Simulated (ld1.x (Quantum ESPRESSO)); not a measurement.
# A TM potential for titanium, from input to tests

Aim: build the potential from the settings below, then test how well it stands in for the atom: other configurations, scattering, ghost states and the plane-wave cutoff that it needs.

Method: ld1.x (Quantum ESPRESSO) 7.5, LDA (PZ), scalar-relativistic.

### 1 Settings

The settings as typed:

* element: titanium (Ti, Z = 22)
* type: norm-conserving Troullier–Martins (Kleinman–Bylander form)
* frozen core: [Ne] 3s2
* valence charge: 10
* reference configuration: 3p6 3d2 4s2 4p0
* partial waves: 4s (bound): rc 3.20 bohr; 3p (bound): rc 1.25 bohr; 3d (bound): rc 2.40 bohr
* local potential: the d channel
* core correction: not asked for

An earlier all-electron run gives the scale for the radii.

All-electron outer shells of the reference configuration (LDA (PZ), scalar-relativistic, ld1.x):

```tsv
shell	level (eV)	outermost node (bohr)	outermost maximum (bohr)
2p	-443.98	–	0.22
3s	-62.26	0.40	0.87
3p	-38.78	0.37	0.90
4s	-4.60	1.25	2.88
3d	-4.46	–	0.97
4p	-1.54	1.39	3.80
```

### 2 The generation run

File Ti.in:

```
 &input
   title='Ti', zed=22., rel=1, dft='PZ', iswitch=3,
   config='[Ar] 3d2 4s2 4p0',
   nld=3, rlderiv=3.50, eminld=-5.0, emaxld=5.0, deld=0.02
 /
 &inputp
   pseudotype=2, tm=.true., lloc=2,
   nlcc=.false.,
   file_pseudopw='Ti.UPF', file_wfcaegen='ae.wfc', file_wfcncgen='nc.wfc', file_beta='beta', file_chi='chi'
 /
3
4S  1  0   2.00   0.00  3.20  3.20  0.0
3P  2  1   6.00   0.00  1.25  1.25  0.0
3D  3  2   2.00   0.00  2.40  2.40  0.0
 &test
   configts(1)='3p6 3d2 4s2 4p0'
 /
```

On the command line:

```sh
ld1.x < Ti.in > Ti.out
```

Output in Ti.out (without the banner and most projector matrices):

```text
     Program LD1 v.7.5
     --------------------------- All-electron run ----------------------------

     Ti
     scalar relativistic calculation

     atomic number is 22.00
     dft =PZ   lsd =0 sic =0 latt =0  beta=0.20 tr2=1.0E-14
     Exchange-correlation= PZ
                           (   1   1   0   0   0   0   0)
     mesh =1177 r(mesh) = 100.37945 a.u. xmin = -7.00 dx = 0.01250
     1 Ry =  13.60569312 eV, c = 137.03599908

     n l     nl                  e(Ry)          e(Ha)          e(eV)
     1 0     1S 1( 2.00)      -356.9155      -178.4578     -4856.0828
     2 0     2S 1( 2.00)       -39.3567       -19.6784      -535.4753
     2 1     2P 1( 6.00)       -32.6322       -16.3161      -443.9832
     3 0     3S 1( 2.00)        -4.5762        -2.2881       -62.2617
     3 1     3P 1( 6.00)        -2.8506        -1.4253       -38.7850
     3 2     3D 1( 2.00)        -0.3280        -0.1640        -4.4628
     4 0     4S 1( 2.00)        -0.3381        -0.1691        -4.6001
     4 1     4P 1( 0.00)        -0.1131        -0.0566        -1.5392

     final scf error:  9.2E-15 reached in  36 iterations

     Etot =   -1703.443259 Ry,    -851.721630 Ha,  -23176.526240 eV

     Ekin =    1716.818994 Ry,     858.409497 Ha,   23358.512381 eV
     Encl =   -4053.588407 Ry,   -2026.794204 Ha,  -55151.879919 eV
     Eh   =     713.394945 Ry,     356.697472 Ha,    9706.232691 eV
     Exc  =     -80.068791 Ry,     -40.034395 Ha,   -1089.391394 eV

     normalization and overlap integrals

     s(1S/1S) =  1.000000  <r> =   0.0697  <r2> =    0.0065  r(max) =   0.0455
     s(2S/2S) =  1.000000  <r> =   0.3259  <r2> =    0.1256  r(max) =   0.2682
     s(2P/2P) =  1.000000  <r> =   0.2904  <r2> =    0.1040  r(max) =   0.2196
     s(3S/3S) =  1.000000  <r> =   1.0090  <r2> =    1.1763  r(max) =   0.8685
     s(3P/3P) =  1.000000  <r> =   1.0878  <r2> =    1.3976  r(max) =   0.9016
     s(3D/3D) =  1.000000  <r> =   1.6119  <r2> =    3.5379  r(max) =   0.9719
     s(4S/4S) =  1.000000  <r> =   3.4831  <r2> =   14.0025  r(max) =   2.8834
     s(4P/4P) =  1.000000  <r> =   4.7748  <r2> =   26.8068  r(max) =   3.7960

     ------------------------ End of All-electron run ------------------------

     --------------------- Generating NC pseudopotential ---------------------

      Generating local pot.: lloc=2, matching radius rcloc =   2.4000

      Wfc   4S  rcut= 3.187  Using Troullier-Martins method

      Wfc   3P  rcut= 1.264  Using Troullier-Martins method

     ------------------- End of pseudopotential generation -------------------

     [... the all-electron block is printed once more ...]


     Computing logarithmic derivative in   3.49987

       Warning: n=2, l=1 expected 0 nodes, found 1
       Setting wfc to zero for this iteration
       (This warning will only be printed once per wavefunction)

     Computing logarithmic derivative in   3.49987
     Computing the partial wave expansion
     R is outside the sphere for l=    0 j= 0.00
     R is outside the sphere for l=    1 j= 0.00
       no projector for channel:   2

     ---------------------- Testing the pseudopotential ----------------------

     Ti
     scalar relativistic calculation

     atomic number is 22.00   valence charge is 10.00
     dft =PZ   lsd =0 sic =0 latt =0  beta=0.20 tr2=1.0E-14
     mesh =1177 r(mesh) = 100.37945 xmin = -7.00 dx = 0.01250

     n l     nl             e AE (Ry)        e PS (Ry)    De AE-PS (Ry)
     2 1     3P   1( 6.00)       -2.85064       -2.85067        0.00003
     3 2     3D   1( 2.00)       -0.32801       -0.32801        0.00000
     1 0     4S   1( 2.00)       -0.33810       -0.33810        0.00000
     3 1     4P   1( 0.00)       -0.11313       -0.09658       -0.01655  !

     eps = 6.3E-15  iter = 22

     Etot =   -1703.443259 Ry,    -851.721630 Ha,  -23176.526240 eV
     Etotps =   -74.424937 Ry,     -37.212468 Ha,   -1012.602849 eV

     Ekin =      39.517849 Ry,      19.758925 Ha,     537.667730 eV
     Encl =    -174.431317 Ry,     -87.215659 Ha,   -2373.258972 eV
     Ehrt =      59.099317 Ry,      29.549659 Ha,     804.087175 eV
     Ecxc =     -10.015091 Ry,      -5.007545 Ha,    -136.262252 eV
     Epseu=      11.404305 Ry,       5.702152 Ha,     155.163470 eV

     ---------------------- End of pseudopotential test ----------------------
```

Run time: 3.3 s. Hardware: 1 thread, shared host. (Generation and the later configuration tests together.)

Partial waves on a coarse radial grid (AE all-electron, PS pseudo):

```tsv
r (bohr)	4s AE	4s PS
0.160	0.1264	0.0193
0.320	0.0903	0.0393
0.480	-0.1140	0.0608
0.640	-0.2435	0.0847
0.800	-0.2612	0.1117
0.960	-0.1985	0.1428
1.120	-0.0933	0.1786
1.280	0.0264	0.2196
1.440	0.1440	0.2656
1.600	0.2505	0.3160
1.760	0.3417	0.3689
1.920	0.4167	0.4217
2.080	0.4760	0.4712
2.240	0.5208	0.5142
2.400	0.5529	0.5480
2.560	0.5739	0.5714
2.720	0.5854	0.5846
2.880	0.5890	0.5888
3.040	0.5859	0.5859
3.200	0.5774	0.5774
3.360	0.5647	0.5647
3.520	0.5485	0.5485
3.680	0.5296	0.5296
3.840	0.5089	0.5089
4.000	0.4868	0.4868
4.160	0.4638	0.4638
```

(Part 1 of 2 ends here.)
